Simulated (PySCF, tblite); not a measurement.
# C5H13AsO2Si: geometry, infrared bands and NMR shifts

Aim: predict the infrared bands and NMR shifts of C5H13AsO2Si (`CCO[Si@@H](O)[C@H]1CC[AsH]1`).

The runs use tblite 0.8.0 and PySCF 2.14.0, with density-fitted response routines of our own; the level of theory stands in each step. All values are computed, except where a source is named. Atoms count from 0, in the outputs and in this text.

## (1) The molecule as given

22 atoms, charge 0, multiplicity 1; geometry from: force field or distance geometry start.

Bonds of the start (Å): C0–C1 1.52, C1–O2 1.40, O2–Si3 1.73, Si3–O4 1.73, Si3–C5 1.88, C5–C6 1.53, C6–C7 1.52, C7–As8 1.97, As8–C5 1.96, C0–H9 1.12, C0–H10 1.11, C0–H11 1.10, C1–H12 1.13, C1–H13 1.11, Si3–H14 1.46, O4–H15 1.00, C5–H16 1.10, C6–H17 1.12, C6–H18 1.12, C7–H19 1.11, C7–H20 1.11, As8–H21 1.57.

## (2) Geometry optimisation with GFN2-xTB

What the job is given:

```
{"job": {"kind": "relax", "xc": "GFN2-xTB", "basis": "xTB"}, "charge": 0, "multiplicity": 1}
C      3.036700     1.521200    -0.567500
C      2.323500     0.181500    -0.672200
O      1.027900     0.301200    -0.161000
Si     0.228300    -1.226800    -0.270100
O      0.870900    -2.295900     0.934100
C     -1.616600    -1.010700     0.027700
C     -1.937700    -0.195400     1.281800
C     -2.521700     1.021100     0.581300
As    -2.346900     0.288100    -1.240500
H      2.474300     2.280200    -1.160800
H      3.066200     1.854700     0.490800
H      4.060200     1.435300    -0.956000
H      2.910200    -0.556200    -0.053500
H      2.323900    -0.130000    -1.736900
H      0.419800    -1.814200    -1.593900
H      0.832700    -1.777100     1.783400
H     -2.156700    -1.973300    -0.001200
H     -2.706500    -0.717400     1.904900
H     -1.048800     0.077400     1.899200
H     -3.584000     1.197400     0.857800
H     -1.896700     1.924900     0.713600
H     -3.769300    -0.366700    -1.169300
```

Launch:

```console
$ OMP_NUM_THREADS=1 python probes_run.py task.json out
```

One launch serves the whole session: the jobs run in the order shown.

What it wrote:

```text
step      E/eV     max force
  0    -805.45000    2.542
  1    -805.74706    1.612
  2    -805.87764    0.850
  3    -805.90688    0.529
  4    -805.94362    0.444
  5    -805.95918    0.474
  6    -805.99655    0.402
  7    -806.01016    0.288
  8    -806.02556    0.296
  9    -806.03997    0.352
 10    -806.05590    0.350
 11    -806.06912    0.253
 12    -806.07988    0.244
 13    -806.08918    0.212
 14    -806.09810    0.273
 15    -806.10506    0.266
 16    -806.11021    0.173
 17    -806.11417    0.140
 18    -806.11718    0.133
 19    -806.11985    0.190
 20    -806.12265    0.196
 21    -806.12587    0.160
 22    -806.12929    0.156
 23    -806.13244    0.150
 24    -806.13537    0.163
 25    -806.13842    0.137
 26    -806.14149    0.115
 27    -806.14437    0.106
 28    -806.14702    0.100
 29    -806.14963    0.115
 30    -806.15247    0.114
 31    -806.15554    0.119
 32    -806.15846    0.108
 33    -806.16138    0.118
 34    -806.16494    0.137
 35    -806.16949    0.152
 36    -806.17480    0.199
 37    -806.18014    0.186
 38    -806.18456    0.143
 39    -806.18842    0.161
 40    -806.19264    0.197
 41    -806.19855    0.271
 42    -806.20508    0.249
 43    -806.21064    0.210
 44    -806.21551    0.189
 45    -806.22385    0.228
 46    -806.23356    0.253
 47    -806.24247    0.224
 48    -806.25031    0.210
 49    -806.25995    0.248
 50    -806.26976    0.259
 51    -806.27997    0.340
 52    -806.28813    0.224
 53    -806.29557    0.148
 54    -806.30044    0.140
 55    -806.30512    0.189
 56    -806.30794    0.130
 57    -806.30960    0.079
 58    -806.31072    0.083
 59    -806.31195    0.110
 60    -806.31325    0.108
 61    -806.31436    0.094
 62    -806.31535    0.067
 63    -806.31649    0.092
 64    -806.31791    0.103
 65    -806.31955    0.115
 66    -806.32113    0.132
 67    -806.32269    0.115
 68    -806.32448    0.123
 69    -806.32709    0.161
 70    -806.32982    0.159
 71    -806.33285    0.128
 72    -806.33553    0.116
 73    -806.33757    0.108
 74    -806.33898    0.094
 75    -806.34008    0.073
 76    -806.34112    0.087
 77    -806.34212    0.125
 78    -806.34305    0.100
 79    -806.34382    0.061
 80    -806.34440    0.062
 81    -806.34501    0.083
 82    -806.34594    0.107
 83    -806.34685    0.091
 84    -806.34762    0.067
 85    -806.34819    0.061
 86    -806.34871    0.058
 87    -806.34924    0.066
 88    -806.34984    0.050
 89    -806.35050    0.053
 90    -806.35114    0.059
 91    -806.35167    0.060
 92    -806.35210    0.053
 93    -806.35252    0.043
 94    -806.35299    0.061
 95    -806.35347    0.049
 96    -806.35400    0.044
 97    -806.35462    0.043
 98    -806.35506    0.049
 99    -806.35564    0.057
100    -806.35613    0.054
101    -806.35662    0.054
102    -806.35710    0.057
103    -806.35761    0.082
104    -806.35813    0.063
105    -806.35878    0.056
106    -806.35960    0.058
107    -806.36035    0.058
108    -806.36100    0.054
109    -806.36154    0.054
110    -806.36210    0.052
111    -806.36282    0.059
112    -806.36368    0.063
113    -806.36462    0.074
114    -806.36549    0.065
115    -806.36618    0.175
116    -806.36730    0.082
117    -806.36842    0.099
118    -806.36950    0.093
119    -806.37005    0.043
120    -806.37066    0.038
121    -806.37111    0.053
122    -806.37162    0.045
123    -806.37207    0.042
124    -806.37248    0.037
125    -806.37285    0.041
126    -806.37321    0.039
127    -806.37353    0.041
128    -806.37382    0.039
129    -806.37411    0.044
130    -806.37444    0.041
131    -806.37479    0.041
132    -806.37507    0.036
133    -806.37524    0.024
134    -806.37536    0.028
135    -806.37548    0.024
136    -806.37562    0.033
137    -806.37580    0.038
138    -806.37604    0.041
139    -806.37636    0.040
140    -806.37677    0.042
141    -806.37728    0.043
142    -806.37788    0.049
143    -806.37851    0.049
144    -806.37910    0.049
145    -806.37957    0.060
146    -806.37993    0.046
147    -806.38033    0.040
148    -806.38077    0.036
149    -806.38119    0.037
150    -806.38145    0.042
151    -806.38165    0.036
152    -806.38177    0.023
153    -806.38185    0.023
154    -806.38191    0.018
155    -806.38196    0.014
156    -806.38198    0.009
```

The steps of the relaxation: (not every step is listed)

```tsv
step	energy from step 0 (eV)	largest force (eV/Å)
0	0.0000	2.5416
1	-0.2971	1.6119
2	-0.4276	0.8498
3	-0.4569	0.5288
4	-0.4936	0.4439
5	-0.5092	0.4739
6	-0.5465	0.4024
7	-0.5602	0.2880
8	-0.5756	0.2959
22	-0.6793	0.1561
36	-0.7248	0.1991
50	-0.8198	0.2588
64	-0.8679	0.1035
78	-0.8930	0.1003
92	-0.9021	0.0529
106	-0.9096	0.0577
120	-0.9207	0.0380
134	-0.9254	0.0278
148	-0.9308	0.0365
151	-0.9316	0.0355
152	-0.9318	0.0230
153	-0.9318	0.0233
154	-0.9319	0.0177
155	-0.9320	0.0142
156	-0.9320	0.0094
```

Distances of close pairs at the start and the end, largest changes first:

```tsv
bond	before (Å)	after (Å)	change (Å)
Si3–O4	1.734	1.630	-0.104
O2–Si3	1.728	1.636	-0.092
C5–As8	1.957	2.003	+0.046
O4–H15	0.996	0.954	-0.042
C1–H12	1.127	1.095	-0.033
As8–H21	1.567	1.536	-0.032
C0–H9	1.116	1.088	-0.027
C6–H17	1.119	1.094	-0.025
```

The end geometry stands in the next job.

## (3) Infrared spectrum with GFN2-xTB

What the job is given:

```
{"job": {"kind": "ir", "xc": "GFN2-xTB", "basis": "xTB"}, "charge": 0, "multiplicity": 1}
C      2.400936     1.642094    -0.637486
C      2.212480     0.171992    -0.980424
O      0.860959    -0.178381    -0.827546
Si     0.279346    -1.531553    -0.116002
O      0.948312    -1.800744     1.345878
C     -1.559948    -1.098391    -0.136909
C     -2.093073    -0.466213     1.158183
C     -1.780866     0.996608     0.841854
As    -1.806848     0.631058    -1.115840
H      1.724079     2.242823    -1.241477
H      2.174555     1.815759     0.412069
H      3.425906     1.945031    -0.833132
H      2.834832    -0.457162    -0.335644
H      2.496367    -0.012158    -2.022696
H      0.686636    -2.750062    -0.805696
H      0.770234    -1.226122     2.086590
H     -2.150096    -1.949349    -0.479731
H     -3.176872    -0.604423     1.213148
H     -1.663548    -0.853391     2.090092
H     -2.485395     1.723753     1.248370
H     -0.770505     1.269837     1.150739
H     -3.337901     0.508378    -1.122741
```

What it wrote:

```text
mode    cm-1     km/mol
  1       7.2      0.20
  2      34.6      0.58
  3      66.2      0.08
  4      99.4      1.21
  5     127.3      1.22
  6     148.7      4.17
  7     188.0      7.21
  8     215.3      1.45
  9     223.8     52.80
 10     245.3     62.54
 11     327.6     46.85
 12     356.8     15.41
 13     379.1      2.82
 14     447.8     35.40
 15     556.6     43.61
 16     590.9     27.11
 17     645.0     65.61
 18     678.0     60.93
 19     692.7     51.05
 20     716.1     11.59
 21     732.6     16.28
 22     786.1    171.40
 23     804.1    337.51
 24     828.8     28.17
 25     833.8      3.52
 26     889.5    222.12
 27     945.1     65.30
 28     985.3     67.87
 29     993.0     15.59
 30    1019.5     13.19
 31    1054.5      6.68
 32    1075.4      8.68
 33    1092.7     20.64
 34    1131.4    177.61
 35    1148.6      2.84
 36    1154.4     42.24
 37    1213.6      2.72
 38    1233.9     12.87
 39    1262.0      2.05
 40    1296.4      0.33
 41    1338.3      9.35
 42    1396.4     10.85
 43    1444.3      0.68
 44    1476.4      4.14
 45    1484.0      1.03
 46    1492.5      3.74
 47    1505.5      1.29
 48    1736.6    960.45
 49    2306.4    302.53
 50    2888.2    106.18
 51    2910.4     45.82
 52    2931.3     58.87
 53    2934.9     18.52
 54    2946.5     63.63
 55    2955.4    124.93
 56    2960.9     45.40
 57    3031.7     26.07
 58    3035.4     20.81
 59    3045.1     38.00
 60    3653.4     10.37
```

The strongest bands and the atoms that carry them (share of the mass-weighted mode):

```tsv
cm⁻¹	km/mol	atoms
786	171.4	H21 31 %, Si3 16 %, C5 15 %
804	337.5	H15 58 %, H14 13 %
890	222.1	O4 44 %, Si3 38 %
1131	177.6	C1 38 %, O2 32 %
1737	960.5	H21 98 %
2306	302.5	H14 97 %
2888	106.2	H18 87 %
2955	124.9	H19 26 %, H17 26 %, H20 24 %, H16 15 %
```

## (4) Shielding tensors: PBE0/pcSseg-1

Settings changed since step 3:

```diff
@@ -1,2 +1,2 @@
-{"job": {"kind": "ir", "xc": "GFN2-xTB", "basis": "xTB"}, "charge": 0, "multiplicity": 1}
+{"job": {"kind": "nmr", "xc": "PBE0", "basis": "pcSseg-1"}, "charge": 0, "multiplicity": 1}
 C      2.400936     1.642094    -0.637486
```

Method: GIAO PBE0/pcSseg-1 NMR shielding, non-relativistic, gas phase.

What it wrote:

```text
coarse grid: 82144 points
cycle   1  E = -2872.9591984545  dE =  3.002e-01  |g| = 1.183e+00  |ddm| = 4.321e+00
cycle   2  E = -2872.7439074383  dE =  2.153e-01  |g| = 1.523e+00  |ddm| = 1.965e+00
cycle   3  E = -2873.1439076253  dE = -4.000e-01  |g| = 2.059e-01  |ddm| = 1.410e+00
cycle   4  E = -2873.1507772795  dE = -6.870e-03  |g| = 6.337e-02  |ddm| = 1.794e-01
cycle   5  E = -2873.1513056242  dE = -5.283e-04  |g| = 2.259e-02  |ddm| = 5.885e-02
cycle   6  E = -2873.1514031379  dE = -9.751e-05  |g| = 4.709e-03  |ddm| = 2.064e-02
cycle   7  E = -2873.1514069986  dE = -3.861e-06  |g| = 1.102e-03  |ddm| = 4.220e-03
final grid: 173296 points
cycle   8  E = -2873.1515256418  dE = -6.585e-08  |g| = 1.316e-03  |ddm| = 3.818e-03
cycle   9  E = -2873.1515253659  dE =  2.759e-07  |g| = 1.773e-03  |ddm| = 2.511e-03
cycle  10  E = -2873.1515260302  dE = -6.643e-07  |g| = 2.042e-04  |ddm| = 1.439e-03
cycle  11  E = -2873.1515260393  dE = -9.044e-09  |g| = 2.800e-05  |ddm| = 1.917e-04
cycle  12  E = -2873.1515260394  dE = -1.210e-10  |g| = 6.142e-06  |ddm| = 2.259e-05
converged SCF energy = -2873.1515260394

GIAO shielding tensors (ppm)
atom      isotropic    diamagn.    paramagn.     s11        s22        s33       span
  0 C      166.031     246.887     -80.856    148.101    164.628    185.364     37.263
  1 C      126.013     240.201    -114.188     93.700    115.254    169.086     75.386
  2 O      246.826     405.071    -158.244    195.326    249.136    296.016    100.689
  3 Si     372.335     881.046    -508.711    350.714    369.952    396.338     45.623
  4 O      292.645     390.189     -97.544    248.055    298.867    331.013     82.958
  5 C      167.224     257.857     -90.632    154.501    166.950    180.222     25.721
  6 C      152.770     249.335     -96.565    125.693    163.800    168.817     43.124
  7 C      164.753     249.888     -85.135    146.313    171.286    176.660     30.347
  8 As    1366.807    2874.875   -1508.069   1014.988   1507.920   1577.513    562.526
  9 H       29.903      29.593       0.310     25.913     29.365     34.430      8.516
 10 H       30.388      30.702      -0.315     26.837     29.671     34.654      7.817
 11 H       30.648      26.584       4.064     26.496     27.232     38.215     11.719
 12 H       27.505      28.791      -1.286     22.106     28.001     32.410     10.304
 13 H       27.627      27.673      -0.046     22.112     26.999     33.769     11.657
 14 H       26.918      29.705      -2.787     23.241     23.951     33.562     10.321
 15 H       29.582      33.762      -4.179     21.922     25.133     41.692     19.771
 16 H       30.449      32.821      -2.372     25.243     28.250     37.855     12.612
 17 H       28.250      32.131      -3.882     25.049     26.136     33.565      8.516
 18 H       29.347      31.453      -2.106     24.142     26.778     37.122     12.980
 19 H       29.922      30.975      -1.054     24.974     26.686     38.105     13.132
 20 H       29.765      32.422      -2.658     26.571     29.538     33.185      6.615
 21 H       26.644      32.067      -5.423     22.007     22.685     35.240     13.233
```

Wall time 2 min (1 thread of Intel Xeon at 2.70GHz, shared host); peak memory 1.2 GiB.

The references, computed at this level on geometries of the same kind, shield at (ppm): 1H TMS 31.72, 13C TMS 186.9, 29Si TMS 349.2, 17O H2O 336.1, 75As AsH3 1989. Their shielding less the atom's gives the shift. The references are single molecules in the gas phase, so shifts against H2O, NH3, PH3, H3PO4 or CFCl3 are not on the usual liquid scales and can be off by tens of ppm. Shifts against hydride references such as AlH4− lie on their own scale. Atoms listed in one row are averaged.

```tsv
atoms	environment	σ (ppm)	δ (ppm)
C1	sp3 CH2 bonded to O	126.0	60.9
C6	sp3 CH2 in a ring	152.8	34.2
C7	sp3 CH2 bonded to As	164.8	22.2
C0	methyl carbon	166.0	20.9
C5	sp3 CH bonded to As and Si	167.2	19.7
H21	hydrogen on an arsenic bonded to 2 C, in a 4-membered ring	26.64	5.07
H14	hydrogen on a silicon bonded to C, 2 O	26.92	4.80
H12	hydrogen on an sp3 CH2 bonded to O	27.51	4.21
H13	hydrogen on an sp3 CH2 bonded to O	27.63	4.09
H17	hydrogen on an sp3 CH2 in a ring	28.25	3.47
H18	hydrogen on an sp3 CH2 in a ring	29.35	2.37
H15	hydrogen on an oxygen bonded to Si	29.58	2.13
H20	hydrogen on an sp3 CH2 bonded to As	29.76	1.95
H19	hydrogen on an sp3 CH2 bonded to As	29.92	1.80
H9, H10, H11	hydrogen on a methyl carbon	30.31	1.40
H16	hydrogen on an sp3 CH bonded to As and Si	30.45	1.27
O2	oxygen bonded to C, Si	246.8	89.3
O4	oxygen bonded to Si, H	292.6	43.4
Si3	silicon bonded to C, 2 O, H	372.3	-23.2
As8	arsenic bonded to 2 C, H, in a 4-membered ring	1367	622
```

Charges from the same density, by scheme (e):

```tsv
atoms	Mulliken	IAO	Hirshfeld	ESP fit
C0	-0.29	-0.42	-0.12	-0.41
C1	0.03	-0.04	0.01	0.30
O2	-0.66	-0.65	-0.21	-0.47
Si3	1.16	1.29	0.44	0.72
O4	-0.56	-0.78	-0.30	-0.70
C5	-0.68	-0.59	-0.17	-0.02
C6	-0.14	-0.25	-0.08	-0.33
C7	-0.34	-0.43	-0.13	0.10
As8	0.14	0.38	0.17	-0.15
```

Mayer bond orders: C0–C1 1.07, C1–O2 0.88, O2–Si3 0.95, Si3–O4 1.04, Si3–C5 0.83, C5–C6 0.97, C6–C7 0.98, C7–As8 1.01, As8–C5 0.98.

Ring of atoms C5, C6, C7, As8: NICS(0) 0.3, NICS(1) -0.8, NICS(1)zz 6.3 ppm (means of both faces).

## (5) What came out

| quantity | value |
| --- | --- |
| strongest single infrared mode (GFN2-xTB) | 1737 cm⁻¹, 960 km/mol |
| zero-point energy (GFN2-xTB) | 106.8 kcal/mol |
| 13C shifts against TMS (PBE0/pcSseg-1) | 60.9, 34.2, 22.2, 20.9, 19.7 ppm |
| 1H shifts against TMS (PBE0/pcSseg-1, means over atoms taken as alike) | 5.07, 4.80, 4.21, 4.09, 3.47, 2.37, 2.13, 1.95, 1.80, 1.40, 1.27 ppm |
| 17O shifts against H2O (PBE0/pcSseg-1) | 89.3, 43.4 ppm |
| 29Si shifts against TMS (PBE0/pcSseg-1) | -23.2 ppm |
| 75As shifts against AsH3 (PBE0/pcSseg-1) | 622 ppm |

The optimisation took 156 steps and gained 0.932 eV; among the close pairs (by a distance rule), Si3–O4 changed most, from 1.734 to 1.630 Å. All 60 modes are real, so the xTB geometry is a minimum. The strongest single mode, at 1737 cm⁻¹, moves mainly H21. Unscaled tight-binding wavenumbers are off by several per cent, some by more. Its intensities can rank the bands wrongly. At PBE0/pcSseg-1: The widest tensor belongs to As8: span 563 ppm, with a paramagnetic part of -1508 ppm. Spin-orbit coupling is left out, which matters for shieldings and couplings at and beside the heavy atoms.
